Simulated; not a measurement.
# LaAs: band gap under strain, part 2 of 2

Plane waves, PAW. Earlier steps stand in the parts before.

### Step 8. -5.0 % biaxial strain in the (111) plane, free along [111]: PBE

Space group R-3m (No. 166), trigonal; conventional cell a = 4.168 Å, c = 11.193 Å, 28.06 Å³ an atom. La has 6 As at 3.04 Å; As has 6 La at 3.04 Å. The free direction took +4.16 %.

Contents of input.yaml:

```yaml
crystal:
  lattice:
    - [0.1894148567, 3.1363424194, 3.1363424194]
    - [3.1363424194, 0.1894148567, 3.1363424194]
    - [3.1363424194, 3.1363424194, 0.1894148567]
  atoms:
    - { symbol: La, position: [0.0, 0.0, 0.0] }
    - { symbol: As, position: [0.5, 0.5, 0.5] }
kpoints:
  mp_grid: { grid: [8, 8, 8] }
  band_path:
    path:
      - [0.0, 0.0, 0.0]
      - [0.5, 0.0, 0.5]
      - [0.625, 0.25, 0.625]
      - [0.375, 0.375, 0.75]
      - [0.5, 0.5, 0.5]
      - [0.5, 0.25, 0.75]
      - [-0.040365, 0.429688, 0.429688]
    npoints: 1
hamiltonian:
  xc: pbe
scf:
  occupations: { method: fermi_dirac, width: 0.02 }
  n_extra_bands: 4
output:
  forces: true
  stress: true
  eigenvalues: true
  write_density: true
  write_potential: true
  elf: true
  volumetric_format: npy
```

Started as:

```
> dft run input.yaml --threads 4 --pin off --max-ram 4608MiB --backend cpu --events-out ev --progress --plain --runs-dir out
```

The program printed:

```text
Warning: RAYON_NUM_THREADS=4 ignored (pool sized by the plan → 4); use --threads N
scf.n_extra_bands = 4 over 13 filled bands (N_el = 26.0): the run solves 17 bands
Engine: dft, aarch64-unknown-linux-gnu
Pseudopotentials: kind: paw
Pseudopotential: La, paw, valence charge 11, recommended cutoff 420 eV (normal), La.paw
Pseudopotential: As, paw, valence charge 15, recommended cutoff 420 eV (normal), As.paw
Functional definition: PBE
  parameter kappa = 0.804
  parameter beta = 0.06672455060314922
  exchange = pbe_x(kappa = kappa, mu = beta*pi^2/3)
  correlation = pbe_c(beta = beta)
Crystal: 2 atoms, lattice volume = 56.119 Å³
Basis set: ecut = 420 eV, 1087 PW (Γ), exchange–correlation on 60×60×60 points (8 copies of the dense FFT grid, shifted against one another)
Bands: 17, of which v1, the nominal top of the filled ones, is band 13 counted from 1 (12 counted from 0)
Symmetry: 12 space group operations
Space group: R-3m (ITA 166), of the structure as read, at distance tolerance 3.8e-5 Å
k-points: 65 of 512
Non-local potential: La, projectors of the file, l = 0: 3, l = 1: 2, l = 2: 2, l = 3: 3
Non-local potential: As, projectors of the file, l = 0: 2, l = 1: 2, l = 2: 3, l = 3: 1
PAW form: soft (Blöchl's): semilocal exchange-correlation on the pseudo side does not see the compensation charge
PAW one-centre angular grid: La, 590 points (default); XC on 64 Gauss nodes
PAW one-centre angular grid: As, 590 points (default); XC on 64 Gauss nodes
Initial density: superposition of atomic densities (neutral atoms: chi_scale 0, normalization atom), corrected by the library's trained network
Initial wavefunctions: pseudopotential atomic-orbital guess
Functional: x = pbe(κ = 0.804, μ = 0.2195149727645171), c = pbe(β = 0.06672455060314922)
SCF iter   1: F=—  HF=-11109.261237 eV  |F-HF|=—  |Δ(HF+E_count)|=         —  Δρ=1.20e-3  dr2=1.03e-3  ethr=1.77e-3  ⟨swp⟩=4.3  Hψ=4561  notcnv=0
preconditioner: auto → none  [insulator: Δε(μ)=0.052 eV  Ē_g=11.039 eV  σ=0.020 eV  W_gap=0.53  n_scr=14 (ndim 8)  ℏωp=18.5 eV  f_vac=0.000  D(μ)=0.38/eV (n_scr^D=0)  ε∞_Penn≈3.8]
SCF iter   2: F=—  HF=-11109.260433 eV  |F-HF|=—  |Δ(HF+E_count)|=   8.04e-4  Δρ=5.06e-4  dr2=2.05e-4  ethr=3.97e-6  ⟨swp⟩=2.4  Hψ=2442  notcnv=0
SCF iter   3: F=—  HF=-11109.260410 eV  |F-HF|=—  |Δ(HF+E_count)|=   2.33e-5  Δρ=2.45e-4  dr2=1.85e-5  ethr=7.87e-7  ⟨swp⟩=3.0  Hψ=2168  notcnv=0
SCF iter   4: F=—  HF=-11109.260417 eV  |F-HF|=—  |Δ(HF+E_count)|=   6.88e-6  Δρ=1.06e-4  dr2=2.15e-6  ethr=7.13e-8  ⟨swp⟩=2.1  Hψ=1410  notcnv=0
iter 5 did not close the SCF: its close was put off for the readings that it lacked (scf_convergence_deferred on its scf_iter line)
SCF iter   5: F=-11109.260421 eV  HF=-11109.260421 eV  |F-HF|=2.41e-7  |Δ(HF+E_count)|=   4.45e-6  Δρ=2.18e-5  dr2=8.21e-8  ethr=8.27e-9  ⟨swp⟩=2.1  Hψ=1619  notcnv=0
SCF iter   6: F=-11109.260421 eV  HF=-11109.260421 eV  |F-HF|=8.12e-9  |Δ(HF+E_count)|=   2.60e-7  Δρ=3.62e-6  dr2=2.78e-9  ethr=3.16e-10  ⟨swp⟩=6.2  Hψ=7471  notcnv=0
SCF 1 converged in 6 iterations: F = -11109.260421 eV  dr2 = 2.78e-9
NSCF: frozen V_eff on 7 k-points
SCF converged after 6 iterations
Free energy (F): -11109.260421 eV
Harris-Foulkes:  -11109.260421 eV  (|F-HF|=8.12e-9)
Internal energy: -11109.259884 eV  (E = F + TS)
E sigma→0 (E₀):  -11109.260152 eV
Entropy (-TS):   -0.000538 eV (-0.269 meV/atom)
Fermi energy:    10.452931 eV
--- Per-component energies (eV) ---
  E_band       = -253.436609
  E_kinetic    = 296.956990
  E_local      = -2190.653319  (includes V_loc(G=0)·N_el)
  E_nonlocal   = -575.079061
  E_hartree    = 1137.763119
  E_xc         = -219.805392
  E_vxc        = -228.464989  (∫ρ·V_xc dr)
  E_paw        = -7251.776997  (= ΣΔE_a)
  E_vpaw       = 168.276572  (= ΣTr[D̂ρ^β])
  E_aug_tail   = 0.000008  (compensation charges beyond the density's cutoff)
  E_ewald      = -2306.665231
  E_smearing   = -0.000538  (= −TS)
  E_closure    = 0.000000  (closes the sum)
  Σ components = -11109.260421   (vs F -11109.260421, Δ=0.00e0)
--- Forces (eV/Å), atoms counted from 1 ---
  atom   1  La     0.00000000    -0.00000000     0.00000000
  atom   2  As    -0.00000000     0.00000000     0.00000000
  max |Σ_I F_I| component: 2.10e-30 eV/Å
--- Stress (GPa, compression-positive) ---
        3.836879      -1.930988      -1.930988
       -1.930988       3.836879      -1.930988
       -1.930988      -1.930988       3.836879
  P = ⅓ Tr σ = 3.8369 GPa (38.369 kbar)
--- Band table (eV; the first three rows and the last of 65) ---
  k-point 0: bands = ["-23.5477", "-23.5477", "-23.5356", "-23.5356", "-23.5356", "-21.4959", "-5.1027", "-5.0211", "-5.0211", "0.4775", "10.3231", "10.7049", "10.7049", "11.5344", "12.3118", "12.3118", "12.8741"]
  k-point 1: bands = ["-23.5478", "-23.5478", "-23.5356", "-23.5355", "-23.5355", "-21.4881", "-5.1557", "-5.0919", "-5.0320", "0.6868", "9.8016", "9.9338", "10.2629", "11.7939", "12.2020", "12.4913", "13.0928"]
  k-point 2: bands = ["-23.5480", "-23.5478", "-23.5356", "-23.5353", "-23.5353", "-21.4694", "-5.4209", "-5.1003", "-5.0579", "1.1897", "8.5981", "9.0442", "9.5492", "12.2053", "12.3997", "12.8385", "13.2799"]
  k-point 64: bands = ["-23.5480", "-23.5480", "-23.5354", "-23.5354", "-23.5353", "-21.4642", "-5.7254", "-5.0378", "-5.0378", "1.8914", "7.1748", "9.0590", "9.0590", "12.6919", "13.0751", "13.0751", "13.2715"]
```

Run time: 1.5 s. Hardware: 4 threads of Arm Neoverse V1, shared host; peak memory 0.4 GiB.

With PBE the last filled band overlaps the next by 0.31 eV, so there is no gap.

Levels at the named points, in eV from the top of band v (v: the last filled band by count, c: the next):

```csv
point,v−1,v,c,c+1
Γ,0.00,0.00,0.83,1.61
X,-0.53,-0.48,-0.26,2.43
U,-1.42,-1.02,0.89,2.35
K,-1.42,-1.02,0.89,2.35
L,-1.65,-1.65,1.99,2.37
W,-1.51,-1.28,1.81,1.84
```

Axes a, b and c in the maps are those of this run's conventional cell (a, b, c = 4.168, 4.168, 11.193 Å).

Density in a lattice plane of the grid's cell (edges 4.17 and 11.19 Å, at 0.000 of the third edge), which holds La and As.

Ten even steps from '0' (0.04 e/Å³) to '9' (29.84 e/Å³):
```
00000000
00000000
00000000
00000000
00000000
00000000
00000000
00000000
10000000
91000001
10000000
00000000
00000000
00000000
00000000
00000000
00000000
00000000
00000000
00000000
```
Columns run along the first of these edges and rows up along the second, over one cell in 8 and 20 even steps from the bottom left corner. Atoms in the plane (fractional): La at (0.00, 0.00), As at (1.00, 0.50).

ELF in the same plane.

Values, 12 rows by 6 columns:
```
0.81 0.51 0.22 0.61 0.22 0.51
0.05 0.21 0.66 0.71 0.66 0.21
0.11 0.14 0.21 0.27 0.21 0.14
0.37 0.13 0.16 0.46 0.16 0.13
0.69 0.70 0.22 0.08 0.22 0.70
0.27 0.57 0.65 0.14 0.65 0.57
0.69 0.70 0.22 0.08 0.22 0.70
0.37 0.13 0.16 0.46 0.16 0.13
0.11 0.14 0.21 0.27 0.21 0.14
0.05 0.21 0.66 0.71 0.66 0.21
0.81 0.51 0.22 0.61 0.22 0.51
0.02 0.80 0.19 0.10 0.19 0.80
```
Columns run along the first of these edges and rows up along the second, over one cell in 6 and 12 even steps from the bottom left corner. Atoms in the plane (fractional): La at (0.00, 0.00), As at (1.00, 0.50).

Both are smooth fields of the valence electrons: close to the nuclei they are not physical.

Maxima of ELF outside the ion cores: 0.74 beside As, off the lines to its neighbours, 1.2 Å from As.

### Step 9. -5.0 % biaxial strain in the (111) plane, free along [111]: r2SCAN

input.yaml: that of step 8 with these lines changed.

```diff
@@ -21,3 +21,3 @@
 hamiltonian:
-  xc: pbe
+  xc: r2scan
 scf:
@@ -29,5 +29 @@
   eigenvalues: true
-  write_density: true
-  write_potential: true
-  elf: true
-  volumetric_format: npy
```

Started as:

```
> dft run input.yaml --threads 4 --pin off --max-ram 4608MiB --backend cpu --events-out ev --progress --plain --runs-dir out
```

The program printed, cut to the lines that bear on the results:

```text
Warning: RAYON_NUM_THREADS=4 ignored (pool sized by the plan → 4); use --threads N
scf.n_extra_bands = 4 over 13 filled bands (N_el = 26.0): the run solves 17 bands
[...]
Pseudopotentials: kind: paw
Pseudopotential: La, paw, valence charge 11, recommended cutoff 500 eV (meta_gga), La.paw
Pseudopotential: As, paw, valence charge 15, recommended cutoff 500 eV (meta_gga), As.paw
Functional definition: r2SCAN
[...]
Crystal: 2 atoms, lattice volume = 56.119 Å³
Basis set: ecut = 500 eV, 1429 PW (Γ), exchange–correlation on 144×144×144 points (64 copies of the dense FFT grid, shifted against one another)
Bands: 17, of which v1, the nominal top of the filled ones, is band 13 counted from 1 (12 counted from 0)
Symmetry: 12 space group operations
Space group: R-3m (ITA 166), of the structure as read, at distance tolerance 3.8e-5 Å
k-points: 65 of 512
[...]
SCF iter   7: F=-11132.813243 eV  HF=-11132.813243 eV  |F-HF|=8.73e-10  |Δ(HF+E_count)|=   2.12e-8  Δρ=1.99e-6  dr2=1.37e-9  dr2_τ=1.26e-10  ethr=3.85e-10  ⟨swp⟩=6.5  Hψ=5515  notcnv=0
[...]
NSCF: frozen V_eff on 7 k-points
SCF converged after 7 iterations
Free energy (F): -11132.813243 eV
[...]
E sigma→0 (E₀):  -11132.813120 eV
Entropy (-TS):   -0.000247 eV (-0.124 meV/atom)
Fermi energy:    10.459363 eV
[...]
--- Forces (eV/Å), atoms counted from 1 ---
  atom   1  La     0.00000000    -0.00000000    -0.00000000
  atom   2  As    -0.00000000     0.00000000     0.00000000
[...]
--- Stress (GPa, compression-positive) ---
        4.423349      -2.238773      -2.238773
       -2.238773       4.423349      -2.238773
       -2.238773      -2.238773       4.423349
  P = ⅓ Tr σ = 4.4233 GPa (44.233 kbar)
--- Band table (eV; the first three rows and the last of 65) ---
  k-point 0: bands = ["-24.1391", "-24.1391", "-24.1284", "-24.1243", "-24.1243", "-22.6389", "-5.8069", "-5.7395", "-5.7395", "0.0319", "10.2192", "10.6440", "10.6440", "11.7375", "12.5043", "12.5043", "13.2728"]
[...]
```

Wall time 4 s (4 threads of Arm Neoverse V1, shared host); peak memory 0.61 GiB.

With r2SCAN the last filled band overlaps the next by 0.26 eV, so there is no gap.

Stress along x, y, z: 4.42, 4.42, 4.42 GPa (compression positive); off the diagonal xy, xz, yz: -2.24, -2.24, -2.24 GPa.

### Step 10. -5.0 % biaxial strain in the (111) plane, free along [111]: HSE06

input.yaml: that of step 9 with these lines changed.

```diff
@@ -9,3 +9,3 @@
 kpoints:
-  mp_grid: { grid: [8, 8, 8] }
+  mp_grid: { grid: [6, 6, 6] }
   band_path:
@@ -21,3 +21,3 @@
 hamiltonian:
-  xc: r2scan
+  xc: hse06
 scf:
```

Started as:

```
> dft run input.yaml --threads 4 --pin off --max-ram 4608MiB --backend cpu --events-out ev --progress --plain --runs-dir out
```

The program printed, cut to the lines that bear on the results:

```text
Warning: output.stress: scf.convergence.dr2_threshold = 1e-7 eV (the SCF's general default) is looser than the 2e-10 eV advised for a printed stress (1e-10 eV for each atom of the cell: 2). What an SCF threshold leaves in a stress goes as its square root, and in the free energy as the [...]
Warning: output.stress: scf.exx.energy_threshold = 1e-6 eV is looser than the 2e-8 eV advised for a stress under a hybrid functional (1e-8 eV for each atom of the cell: 2). Every SCF of the exchange loop can meet its threshold on dr2 while the loop round them stops early: no threshold on [...]
Warning: RAYON_NUM_THREADS=4 ignored (pool sized by the plan → 4); use --threads N
scf.n_extra_bands = 4 over 13 filled bands (N_el = 26.0): the run solves 17 bands
[...]
Pseudopotentials: kind: paw
Pseudopotential: La, paw, valence charge 11, recommended cutoff 420 eV (normal), La.paw
Pseudopotential: As, paw, valence charge 15, recommended cutoff 420 eV (normal), As.paw
Functional definition: HSE06
[...]
Crystal: 2 atoms, lattice volume = 56.119 Å³
Basis set: ecut = 420 eV, 1087 PW (Γ), exchange–correlation on 60×60×60 points (8 copies of the dense FFT grid, shifted against one another)
[...]
hybrid outer 2: dexx = +1.526e-6 eV, tail = 2.80e-8 eV, Δε = 5.07e-3 eV (about 1.57e-4 eV left of the loop's levels)
NSCF: frozen V_eff on 7 k-points
hybrid SCF converged: 2 outer / 11 inner (+8 warm-up), last move |dexx| = 1.53e-6 eV, tail = 2.80e-8 eV
Stability not checked: this state was not tested for a lower state beside it, because the functional holds exact exchange (a hybrid, or Hartree-Fock), whose exchange loop this test does not read (fock_operator; see scf.lower_state_search)
Free energy (F): -11115.235890 eV
Frozen-core exchange: fock
[...]
E sigma→0 (E₀):  -11115.235652 eV
Entropy (-TS):   -0.000476 eV (-0.238 meV/atom)
Fermi energy:    10.306251 eV
[...]
--- Forces (eV/Å), atoms counted from 1 ---
  atom   1  La     0.00000000    -0.00000000     0.00000000
  atom   2  As    -0.00000000    -0.00000000     0.00000000
[...]
--- Stress (GPa, compression-positive) ---
        3.734537      -2.322929      -2.322929
       -2.322929       3.734537      -2.322929
       -2.322929      -2.322929       3.734537
  P = ⅓ Tr σ = 3.7345 GPa (37.345 kbar)
--- Band table (eV; the first three rows and the last of 32) ---
  k-point 0: bands = ["-27.1780", "-27.1780", "-27.1682", "-27.1661", "-27.1661", "-24.3368", "-6.7947", "-6.7166", "-6.7166", "-0.8697", "10.1607", "10.6571", "10.6571", "11.7735", "12.6006", "12.6006", "13.3784"]
[...]
```

It took 74 s on 4 threads of Arm Neoverse V1, shared host; peak memory 2.1 GiB.

HSE06: no gap; the band counted as the lowest empty one dips 0.37 eV below the top of the last filled one.

### Step 11. What strain did

The summary covers parts 1 to 2. Changes of volume or cell count from the first structure of part 1.

Least gap in eV (negative: overlap), with the change from the unstrained cell in brackets:

| state | volume change (%) | PBE | r2SCAN | HSE06 |
| --- | --- | --- | --- | --- |
| +0.5 % equal strain in all directions | +1.5 | -0.14 (+0.03) | 0.11 (+0.03) | 0.07 (+0.04) |
| +3.0 % biaxial strain in x and y, free along z | +5.1 | -0.14 (+0.03) | 0.10 (+0.02) | 0.08 (+0.05) |
| -5.0 % biaxial strain in the (111) plane, free along [111] | -6.0 | -0.31 (-0.14) | -0.26 (-0.34) | -0.37 (-0.40) |

**Reading.** The largest move of the HSE06 gap in the table is -0.400 eV, under -5.0 % biaxial strain in the (111) plane, free along [111]. PBE and HSE06 differ by 0.20 eV on the unstrained gap, and by at most 0.26 eV on its change. Spin-orbit coupling is left out of the table, though the cell holds La (Z = 57); in an element this heavy it can shift bands and gaps by tenths of an eV.
